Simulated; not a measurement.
# BiSb4O: one candidate of a structure search, part 3 of 4

Where does this trial cell of BiSb4O go when cell and atoms are let free?

DFT PBE, scalar-relativistic, plane waves, PAW. Earlier steps stand in the parts before.

### 4 Coarse relaxation, continued

The end of the coarse run is made exact in the group found at a tolerance of 0.06 Å and reduced to its primitive cell.

Contents of input.yaml:

```yaml
crystal:
  lattice:
    - [5.1953751619, 0.0, 0.0]
    - [-2.5976875809, 4.4993268724, 0.0]
    - [0.0, 0.0, 6.3556994521]
  atoms:
    - { symbol: Sb, position: [0.3333333333, 0.6666666667, 0.7684965889] }
    - { symbol: Sb, position: [0.6666666667, 0.3333333333, 0.7684965889] }
    - { symbol: Sb, position: [0.6666666667, 0.3333333333, 0.2315034111] }
    - { symbol: Sb, position: [0.3333333333, 0.6666666667, 0.2315034111] }
    - { symbol: Bi, position: [0.0, 0.0, 0.5] }
    - { symbol: O, position: [0.0, 0.0, 0.0] }
basis:
  ecutwfc: 420
kpoints:
  mp_grid: { grid: [6, 6, 4] }
hamiltonian:
  xc: pbe
scf:
  occupations: { method: gaussian, width: 0.1 }
  lower_state_search: "off"
output:
  forces: true
  stress: true
  eigenvalues: true
relax:
  adjacent_minimum: "off"
  f_tol: 0.04
  max_steps: 70
  cell: { stress_tol: 0.4 }
```

The run is started by

```console
dft run input.yaml --threads 1 --pin off --max-ram 2560MiB --backend cpu --events-out ev --progress --plain --runs-dir out
```

The program printed:

```text
Warning: RAYON_NUM_THREADS=1 ignored (pool sized by the plan → 1); use --threads N
Engine: dft, x86_64-unknown-linux-gnu
Pseudopotentials: kind: paw
Pseudopotential: Sb, paw, valence charge 15, recommended cutoff 420 eV (normal), Sb.paw
Pseudopotential: Bi, paw, valence charge 15, recommended cutoff 420 eV (normal), Bi.paw
Pseudopotential: O, paw, valence charge 6, recommended cutoff 420 eV (normal), O.paw
Functional definition: PBE
  parameter kappa = 0.804
  parameter beta = 0.06672455060314922
  exchange = pbe_x(kappa = kappa, mu = beta*pi^2/3)
  correlation = pbe_c(beta = beta)
Crystal: 6 atoms, lattice volume = 148.569 Å³
Basis set: ecut = 420 eV, 2895 PW (Γ), exchange–correlation on 72×72×90 points (8 copies of the dense FFT grid, shifted against one another)
Bands: 49, of which v1, the nominal top of the filled ones, is band 41 counted from 1 (40 counted from 0)
Symmetry: 24 space group operations
Space group: P6/mmm (ITA 191), of the structure as read, at distance tolerance 5.3e-5 Å
k-points: 21 of 144
Non-local potential: Sb, projectors of the file, l = 0: 2, l = 1: 2, l = 2: 2, l = 3: 2
Non-local potential: Bi, projectors of the file, l = 0: 2, l = 1: 2, l = 2: 2, l = 3: 2
Non-local potential: O, projectors of the file, l = 0: 2, l = 1: 2, l = 2: 1
PAW form: soft (Blöchl's): semilocal exchange-correlation on the pseudo side does not see the compensation charge
PAW one-centre angular grid: Sb, 590 points (default); XC on 64 Gauss nodes
PAW one-centre angular grid: Bi, 590 points (default); XC on 64 Gauss nodes
PAW one-centre angular grid: O, 110 points (default); XC on 64 Gauss nodes
Initial density: superposition of atomic densities (neutral atoms: chi_scale 0, normalization atom), corrected by the library's trained network
Initial wavefunctions: pseudopotential atomic-orbital guess
Functional: x = pbe(κ = 0.804, μ = 0.2195149727645171), c = pbe(β = 0.06672455060314922)
SCF iter   1: F=—  HF=-38897.794800 eV  |F-HF|=—  |Δ(HF+E_count)|=         —  Δρ=9.55e-3  dr2=2.48e-1  ethr=1.77e-3  ⟨swp⟩=8.7  Hψ=4223  notcnv=0
preconditioner: auto → Kerker (q_TF=auto, 2.466 Å⁻¹)  [metal: Δε(μ)=0.096 eV  Ē_g=8.061 eV  σ=0.100 eV  W_gap=0.48  n_scr=40 (ndim 8)  ℏωp=17.0 eV  f_vac=0.000  D(μ)=3.13/eV (n_scr^D=20)]
SCF iter   2: F=—  HF=-38897.776558 eV  |F-HF|=—  |Δ(HF+E_count)|=   1.82e-2  Δρ=4.51e-3  dr2=6.71e-2  ethr=3.06e-4  ⟨swp⟩=1.0  Hψ=1197  notcnv=0
SCF iter   3: F=—  HF=-38897.770811 eV  |F-HF|=—  |Δ(HF+E_count)|=   5.75e-3  Δρ=1.03e-3  dr2=1.72e-3  ethr=8.28e-5  ⟨swp⟩=1.7  Hψ=1012  notcnv=0
SCF iter   4: F=—  HF=-38897.770372 eV  |F-HF|=—  |Δ(HF+E_count)|=   4.39e-4  Δρ=3.65e-4  dr2=5.20e-4  ethr=2.12e-6  ⟨swp⟩=2.3  Hψ=1832  notcnv=0
SCF iter   5: F=—  HF=-38897.770245 eV  |F-HF|=—  |Δ(HF+E_count)|=   1.26e-4  Δρ=1.39e-4  dr2=4.91e-5  ethr=6.42e-7  ⟨swp⟩=2.0  Hψ=1315  notcnv=0
SCF iter   6: F=—  HF=-38897.770219 eV  |F-HF|=—  |Δ(HF+E_count)|=   2.61e-5  Δρ=3.48e-5  dr2=2.82e-6  ethr=6.06e-8  ⟨swp⟩=3.0  Hψ=1952  notcnv=0
SCF iter   7: F=—  HF=-38897.770220 eV  |F-HF|=—  |Δ(HF+E_count)|=   2.36e-7  Δρ=9.04e-6  dr2=3.53e-7  ethr=3.48e-9  ⟨swp⟩=2.0  Hψ=1307  notcnv=0
SCF iter   8: F=-38897.770220 eV  HF=-38897.770220 eV  |F-HF|=1.18e-8  |Δ(HF+E_count)|=   5.22e-8  Δρ=2.45e-6  dr2=1.46e-8  ethr=1.23e-10  ⟨swp⟩=10.1  Hψ=4353  notcnv=0
SCF 1 converged in 8 iterations: F = -38897.770220 eV  dr2 = 1.46e-8
relax step   1: F+E_penalty+E_count = -38897.77021952 eV  Δ(F+E_penalty+E_count) = +0.000e0 eV  max|allowed force component| = 1.493e-2 eV/Å  Δτ_max = 0.0000 Å  P = +0.175 GPa  Ω = 148.569 Å³  (8 SCF iters, dr2 threshold 1.00e-7 eV, accepted)
Crystal: 6 atoms, lattice volume = 148.333 Å³
Basis set: ecut = 420 eV, 2919 PW (Γ), exchange–correlation on 72×72×90 points (8 copies of the dense FFT grid, shifted against one another)
Initial density: handed on by an earlier stage of this run
Initial wavefunctions: those handed on with the density
iter 1 solved again at ethr=4.01e-5 eV; its pass at ethr=3.10e-3 eV (dr2=3.25e-2 eV) is discarded
SCF iter   1: F=—  HF=-38897.902761 eV  |F-HF|=—  |Δ(HF+E_count)|=         —  Δρ=3.62e-3  dr2=3.30e-2  ethr=4.01e-5  ⟨swp⟩=1.6  Hψ=5722  notcnv=0
preconditioner: auto → Kerker (q_TF=auto, 2.467 Å⁻¹)  [metal: Δε(μ)=0.046 eV  Ē_g=8.059 eV  σ=0.100 eV  W_gap=0.26  n_scr=28 (ndim 8)  ℏωp=17.0 eV  f_vac=0.000  D(μ)=3.41/eV (n_scr^D=20)]
SCF iter   2: F=—  HF=-38897.899383 eV  |F-HF|=—  |Δ(HF+E_count)|=   3.38e-3  Δρ=2.13e-3  dr2=1.55e-2  ethr=4.01e-5  ⟨swp⟩=1.0  Hψ=1029  notcnv=0
SCF iter   3: F=—  HF=-38897.896084 eV  |F-HF|=—  |Δ(HF+E_count)|=   3.30e-3  Δρ=3.51e-4  dr2=4.39e-4  ethr=1.91e-5  ⟨swp⟩=2.0  Hψ=1226  notcnv=0
SCF iter   4: F=—  HF=-38897.896009 eV  |F-HF|=—  |Δ(HF+E_count)|=   7.49e-5  Δρ=8.44e-5  dr2=1.24e-5  ethr=5.41e-7  ⟨swp⟩=2.0  Hψ=1321  notcnv=0
SCF iter   5: F=—  HF=-38897.896010 eV  |F-HF|=—  |Δ(HF+E_count)|=   1.50e-6  Δρ=3.09e-5  dr2=1.73e-6  ethr=1.53e-8  ⟨swp⟩=3.0  Hψ=2103  notcnv=0
SCF iter   6: F=-38897.896010 eV  HF=-38897.896010 eV  |F-HF|=2.55e-9  |Δ(HF+E_count)|=   2.03e-7  Δρ=9.13e-6  dr2=1.50e-7  ethr=7.41e-10  ⟨swp⟩=7.1  Hψ=4140  notcnv=0
SCF 2 converged in 6 iterations: F = -38897.896010 eV  dr2 = 1.50e-7
relax step   2: F+E_penalty+E_count = -38897.89601036 eV  Δ(F+E_penalty+E_count) = -1.258e-1 eV  max|allowed force component| = 2.507e-1 eV/Å  Δτ_max = 0.0332 Å  P = +0.028 GPa  Ω = 148.333 Å³  energy of the carried Pulay correction = -3.151e-4 eV  (6 SCF iters, dr2 threshold 6.00e-7 eV, accepted)
Crystal: 6 atoms, lattice volume = 148.252 Å³
iter 1 solved again at ethr=2.47e-6 eV; its pass at ethr=3.10e-3 eV (dr2=2.00e-3 eV) is discarded
SCF iter   1: F=—  HF=-38897.905336 eV  |F-HF|=—  |Δ(HF+E_count)|=         —  Δρ=1.33e-3  dr2=2.20e-3  ethr=2.47e-6  ⟨swp⟩=3.4  Hψ=5028  notcnv=0
preconditioner: auto → Kerker (q_TF=auto, 2.467 Å⁻¹)  [metal: Δε(μ)=0.101 eV  Ē_g=8.044 eV  σ=0.100 eV  W_gap=0.43  n_scr=28 (ndim 8)  ℏωp=17.0 eV  f_vac=0.000  D(μ)=4.27/eV (n_scr^D=22)]
SCF iter   2: F=—  HF=-38897.905382 eV  |F-HF|=—  |Δ(HF+E_count)|=   4.57e-5  Δρ=8.15e-4  dr2=9.33e-4  ethr=2.47e-6  ⟨swp⟩=1.0  Hψ=1029  notcnv=0
SCF iter   3: F=—  HF=-38897.905398 eV  |F-HF|=—  |Δ(HF+E_count)|=   1.56e-5  Δρ=1.07e-4  dr2=3.84e-5  ethr=1.15e-6  ⟨swp⟩=2.0  Hψ=1185  notcnv=0
SCF iter   4: F=—  HF=-38897.905446 eV  |F-HF|=—  |Δ(HF+E_count)|=   4.85e-5  Δρ=4.39e-5  dr2=3.21e-6  ethr=4.74e-8  ⟨swp⟩=2.0  Hψ=1252  notcnv=0
iter 5 did not close the SCF: its close was put off for the readings that it lacked (scf_convergence_deferred on its scf_iter line)
SCF iter   5: F=-38897.905446 eV  HF=-38897.905446 eV  |F-HF|=1.23e-7  |Δ(HF+E_count)|=   2.63e-7  Δρ=1.08e-5  dr2=3.13e-7  ethr=3.96e-9  ⟨swp⟩=2.6  Hψ=1845  notcnv=0
SCF iter   6: F=-38897.905446 eV  HF=-38897.905446 eV  |F-HF|=1.39e-9  |Δ(HF+E_count)|=   8.65e-9  Δρ=2.12e-6  dr2=9.65e-9  ethr=3.87e-10  ⟨swp⟩=3.2  Hψ=3601  notcnv=0
SCF 3 converged in 6 iterations: F = -38897.905446 eV  dr2 = 9.65e-9
relax step   3: F+E_penalty+E_count = -38897.90544643 eV  Δ(F+E_penalty+E_count) = -9.436e-3 eV  max|allowed force component| = 1.003e-1 eV/Å  Δτ_max = 0.0347 Å  P = -0.038 GPa  Ω = 148.252 Å³  energy of the carried Pulay correction = -2.621e-4 eV  (6 SCF iters, dr2 threshold 6.00e-7 eV, accepted)
Crystal: 6 atoms, lattice volume = 148.295 Å³
iter 1 solved again at ethr=3.96e-7 eV; its pass at ethr=3.10e-3 eV (dr2=3.21e-4 eV) is discarded
SCF iter   1: F=—  HF=-38897.907549 eV  |F-HF|=—  |Δ(HF+E_count)|=         —  Δρ=4.97e-4  dr2=3.65e-4  ethr=3.96e-7  ⟨swp⟩=3.0  Hψ=5206  notcnv=0
preconditioner: auto → Kerker (q_TF=auto, 2.467 Å⁻¹)  [metal: Δε(μ)=0.023 eV  Ē_g=8.042 eV  σ=0.100 eV  W_gap=0.13  n_scr=28 (ndim 8)  ℏωp=17.0 eV  f_vac=0.000  D(μ)=3.85/eV (n_scr^D=22)]
SCF iter   2: F=—  HF=-38897.907556 eV  |F-HF|=—  |Δ(HF+E_count)|=   7.47e-6  Δρ=3.09e-4  dr2=1.67e-4  ethr=3.96e-7  ⟨swp⟩=1.0  Hψ=1029  notcnv=0
SCF iter   3: F=—  HF=-38897.907540 eV  |F-HF|=—  |Δ(HF+E_count)|=   1.66e-5  Δρ=3.90e-5  dr2=5.76e-6  ethr=2.06e-7  ⟨swp⟩=2.0  Hψ=1232  notcnv=0
SCF iter   4: F=—  HF=-38897.907538 eV  |F-HF|=—  |Δ(HF+E_count)|=   1.43e-6  Δρ=1.87e-5  dr2=6.20e-7  ethr=7.11e-9  ⟨swp⟩=2.0  Hψ=1309  notcnv=0
iter 5 did not close the SCF: its close was put off for the readings that it lacked (scf_convergence_deferred on its scf_iter line)
SCF iter   5: F=-38897.907538 eV  HF=-38897.907538 eV  |F-HF|=3.00e-8  |Δ(HF+E_count)|=   3.77e-8  Δρ=5.45e-6  dr2=6.78e-8  ethr=7.66e-10  ⟨swp⟩=2.0  Hψ=1880  notcnv=0
SCF iter   6: F=-38897.907538 eV  HF=-38897.907538 eV  |F-HF|=1.48e-9  |Δ(HF+E_count)|=   5.65e-9  Δρ=1.49e-6  dr2=4.67e-9  ethr=8.37e-11  ⟨swp⟩=1.8  Hψ=3201  notcnv=0
SCF 4 converged in 6 iterations: F = -38897.907538 eV  dr2 = 4.67e-9
relax step   4: F+E_penalty+E_count = -38897.90753817 eV  Δ(F+E_penalty+E_count) = -2.092e-3 eV  max|allowed force component| = 3.789e-4 eV/Å  Δτ_max = 0.0130 Å  P = -0.069 GPa  Ω = 148.295 Å³  energy of the carried Pulay correction = -2.605e-4 eV  (6 SCF iters, dr2 threshold 6.00e-7 eV, accepted)
Initial wavefunctions: pseudopotential atomic-orbital guess (no wavefunctions were taken with the density)
iter 1 solved again at ethr=4.21e-7 eV; its pass at ethr=3.10e-3 eV (dr2=3.41e-4 eV) is discarded
SCF iter   1: F=—  HF=-38897.909149 eV  |F-HF|=—  |Δ(HF+E_count)|=         —  Δρ=1.75e-4  dr2=4.52e-6  ethr=4.21e-7  ⟨swp⟩=3.0  Hψ=6696  notcnv=0
preconditioner: auto → Kerker (q_TF=auto, 2.467 Å⁻¹)  [metal: Δε(μ)=0.024 eV  Ē_g=8.042 eV  σ=0.100 eV  W_gap=0.14  n_scr=28 (ndim 8)  ℏωp=17.0 eV  f_vac=0.000  D(μ)=3.85/eV (n_scr^D=22)]
SCF iter   2: F=—  HF=-38897.909281 eV  |F-HF|=—  |Δ(HF+E_count)|=   1.32e-4  Δρ=8.82e-5  dr2=8.68e-7  ethr=5.58e-9  ⟨swp⟩=2.3  Hψ=1915  notcnv=0
SCF iter   3: F=—  HF=-38897.909322 eV  |F-HF|=—  |Δ(HF+E_count)|=   4.03e-5  Δρ=8.53e-6  dr2=2.57e-8  ethr=1.07e-9  ⟨swp⟩=2.0  Hψ=1361  notcnv=0
iter 4 did not close the SCF: its close was put off for the readings that it lacked (scf_convergence_deferred on its scf_iter line)
SCF iter   4: F=-38897.909322 eV  HF=-38897.909322 eV  |F-HF|=3.06e-10  |Δ(HF+E_count)|=   2.08e-7  Δρ=1.57e-6  dr2=2.58e-9  ethr=3.18e-11  ⟨swp⟩=2.2  Hψ=1727  notcnv=0
iter 5 did not close the SCF: its close was put off for the readings that it lacked (scf_convergence_deferred on its scf_iter line)
SCF iter   5: F=-38897.909322 eV  HF=-38897.909322 eV  |F-HF|=8.00e-11  |Δ(HF+E_count)|=   1.10e-9  Δρ=4.32e-7  dr2=4.59e-10  ethr=3.18e-12  ⟨swp⟩=2.0  Hψ=1402  notcnv=0
SCF iter   6: F=-38897.909322 eV  HF=-38897.909322 eV  |F-HF|=4.37e-11  |Δ(HF+E_count)|=  9.46e-11  Δρ=1.30e-7  dr2=5.65e-11  ethr=1.00e-12  ⟨swp⟩=2.5  Hψ=2992  notcnv=0
SCF 5 converged in 6 iterations: F = -38897.909322 eV  dr2 = 5.65e-11
relax step   5: F+E_penalty+E_count = -38897.90932187 eV  Δ(F+E_penalty+E_count) = -1.784e-3 eV  max|allowed force component| = 4.071e-4 eV/Å  Δτ_max = 0.0000 Å  P = -0.054 GPa  Ω = 148.295 Å³  stress off target by 2.49e-1 GPa  SCF on the basis re-selected at this cell (its energy is not comparable with the rows above)  (6 SCF iters)
basis re-selected at this cell: Δ(F+E_penalty+E_count) = -1.784e-3 eV, ΔP = +0.014 GPa vs the last step (what re-selecting the basis moved, of the pressure what is left beyond the Pulay correction that the steps carried, after the strain that the cell walked since its last selection, with what the two solves' SCF thresholds leave and, on support functions, any second-order correction that the steps lacked; it is no measure of the basis error at this ecutwfc). This SCF's stress stands 2.49e-1 GPa from its target on what of the cell is left free (relax.cell.stress_tol is 4.00e-1 GPa) and its largest allowed force component is 4.07e-4 eV/Å (relax.f_tol is 4.00e-2 eV/Å): within both
SCF converged after 6 iterations
Free energy (F): -38897.909322 eV
Harris-Foulkes:  -38897.909322 eV  (|F-HF|=4.37e-11)
Internal energy: -38897.890094 eV  (E = F + TS)
E sigma→0 (E₀):  -38897.899708 eV
Entropy (-TS):   -0.019228 eV (-3.205 meV/atom)
Fermi energy:    10.920746 eV
--- Per-component energies (eV) ---
  E_band       = -692.241519
  E_kinetic    = 1297.235871
  E_local      = -7548.495578  (includes V_loc(G=0)·N_el)
  E_nonlocal   = 2056.762693
  E_hartree    = 3209.341090
  E_xc         = -777.830002
  E_vxc        = -621.845685  (∫ρ·V_xc dr)
  E_paw        = -29119.300707  (= ΣΔE_a)
  E_vpaw       = -2294.583026  (= ΣTr[D̂ρ^β])
  E_aug_tail   = 0.001818  (compensation charges beyond the density's cutoff)
  E_ewald      = -8015.605279
  E_smearing   = -0.019228  (= −TS)
  E_closure    = -0.000000  (closes the sum)
  Σ components = -38897.909322   (vs F -38897.909322, Δ=0.00e0)
--- Forces (eV/Å), atoms counted from 1 ---
  atom   1  Sb    -0.00000000    -0.00000000     0.00040715
  atom   2  Sb     0.00000000     0.00000000     0.00040715
  atom   3  Sb     0.00000000     0.00000000    -0.00040715
  atom   4  Sb    -0.00000000    -0.00000000    -0.00040715
  atom   5  Bi     0.00000000    -0.00000000     0.00000000
  atom   6  O      0.00000000    -0.00000000     0.00000000
  max |Σ_I F_I| component: 1.85e-16 eV/Å
--- Stress (GPa, compression-positive) ---
        0.042653      -0.000000       0.000000
       -0.000000       0.042653       0.000000
        0.000000       0.000000      -0.248802
  P = ⅓ Tr σ = -0.0545 GPa (-0.545 kbar)
--- Band table (eV; the first three rows and the last of 21) ---
  k-point 0: bands = ["-18.5102", "-18.4421", "-18.4114", "-18.4114", "-18.3950", "-18.3950", "-18.3886", "-18.3886", "-18.3690", "-18.3690", "-18.3378", "-18.3378", "-18.3344", "-18.3344", "-18.3290", "-18.3290", "-18.3039", "-18.3039", "-18.2977", "-18.2196", "-12.3440", "-12.3440", "-12.3279", "-12.3228", "-12.3228", "-4.7696", "-1.9917", "1.1515", "1.2737", "2.6555", "5.8540", "6.1555", "6.9517", "6.9517", "7.7176", "7.7176", "8.4799", "8.7593", "9.1815", "9.1815", "10.0931", "10.0931", "12.5516", "12.5516", "12.6489", "14.7668", "14.7668", "14.9065", "14.9065"]
  k-point 1: bands = ["-18.4840", "-18.4146", "-18.4032", "-18.4032", "-18.3934", "-18.3934", "-18.3893", "-18.3893", "-18.3613", "-18.3613", "-18.3469", "-18.3469", "-18.3337", "-18.3337", "-18.3301", "-18.3301", "-18.3243", "-18.3113", "-18.3113", "-18.2476", "-12.3440", "-12.3440", "-12.3273", "-12.3228", "-12.3228", "-4.7489", "-1.8850", "0.1569", "1.9939", "2.8981", "4.8782", "6.8395", "7.1825", "7.1825", "7.9173", "7.9173", "8.6937", "8.6937", "9.3711", "9.5965", "9.5965", "10.0321", "11.3943", "12.7013", "12.7013", "13.7891", "15.4523", "15.4523", "15.7091"]
  k-point 2: bands = ["-18.4425", "-18.3959", "-18.3959", "-18.3907", "-18.3907", "-18.3849", "-18.3849", "-18.3711", "-18.3661", "-18.3614", "-18.3614", "-18.3491", "-18.3491", "-18.3336", "-18.3336", "-18.3325", "-18.3325", "-18.3212", "-18.3212", "-18.2916", "-12.3440", "-12.3440", "-12.3267", "-12.3228", "-12.3228", "-4.7278", "-1.7308", "-0.3834", "2.1890", "3.4678", "3.8619", "7.8096", "7.8096", "7.8496", "7.8496", "8.2704", "8.2704", "8.5133", "8.9629", "9.0077", "9.0077", "10.8141", "12.1064", "12.5081", "12.7952", "12.7952", "13.3605", "16.1122", "16.1122"]
  k-point 20: bands = ["-18.4349", "-18.4316", "-18.4296", "-18.4296", "-18.3912", "-18.3881", "-18.3881", "-18.3687", "-18.3687", "-18.3655", "-18.3447", "-18.3429", "-18.3429", "-18.3395", "-18.3395", "-18.3210", "-18.3011", "-18.3011", "-18.2903", "-18.2878", "-12.3456", "-12.3456", "-12.3252", "-12.3224", "-12.3224", "-4.6759", "-0.2599", "0.9084", "0.9084", "1.0269", "1.0269", "6.4589", "8.0602", "9.2251", "9.2251", "9.4010", "9.4010", "9.7872", "10.0675", "10.0675", "10.6639", "10.6639", "11.5872", "12.0611", "12.0611", "14.8860", "14.8860", "15.1725", "15.2213"]
--- Relaxed structure (4 steps of the walk, 4 accepted, 1 SCFs on fresh bases) ---
  F+E_penalty+E_count = -38897.90932187 eV   max|allowed force component| = 4.071e-4 eV/Å   (the final SCF, on the basis selected at the relaxed cell)
  cell:  # Å, volume = 148.2954 Å³
    - [5.314956963201867, -2.95319859585281e-11, -2.233533872723318e-18]
    - [-2.657478481575358, 4.602887750168577, 1.116766936350913e-18]
    - [-2.7323666855112583e-18, 1.8489190095531828e-33, 6.061744672805518]
  atoms:
    - { symbol: Sb, position: [0.33333333333333337, 0.6666666666666666, 0.7598473714143702] }
    - { symbol: Sb, position: [0.6666666666666665, 0.3333333333333333, 0.7598473714143702] }
    - { symbol: Sb, position: [0.6666666666666665, 0.3333333333333333, 0.24015262858562972] }
    - { symbol: Sb, position: [0.33333333333333337, 0.6666666666666666, 0.24015262858562972] }
    - { symbol: Bi, position: [0.0, 1.7835352552392817e-35, 0.5] }
    - { symbol: O, position: [-7.294277222018114e-35, -8.204262173963806e-35, -2.7293982181672133e-19] }
```

Wall time 45 s (1 thread of Intel Xeon Platinum 8259CL at 2.50GHz (Skylake/Cascade Lake), shared host); peak memory 0.54 GiB.

Step by step:

| step | E - E(step 1) (eV/cell) | largest force component (eV/Å) | pressure (GPa) | volume (Å³) |
| --- | --- | --- | --- | --- |
| 1 | 0.0000 | 0.0149 | 0.17 | 148.57 |
| 2 | -0.1258 | 0.2507 | 0.03 | 148.33 |
| 3 | -0.1352 | 0.1003 | -0.04 | 148.25 |
| 4 | -0.1373 | 0.0004 | -0.07 | 148.30 |
| 5 | -0.1391 | 0.0004 | -0.05 | 148.30 |

Step 1 is the start. Step 5 repeats the geometry before it on a plane-wave basis chosen anew for that cell, so its energy need not be comparable with the rows above.

|  | before | after | change |
| --- | --- | --- | --- |
| a (Å) | 5.195 | 5.315 | +2.3 % |
| b (Å) | 5.195 | 5.315 | +2.3 % |
| c (Å) | 6.356 | 6.062 | -4.6 % |
| volume (Å³/atom) | 24.76 | 24.72 | -0.2 % |
| shortest distance (Å) | 2.943 | 2.911 | -1.1 % |
| space group (0.01 Å) | P6/mmm | P6/mmm | same |

The run keeps the 24 symmetry operations of the start, so it could not have lowered the symmetry.

(Continued in part 4 of 4.)
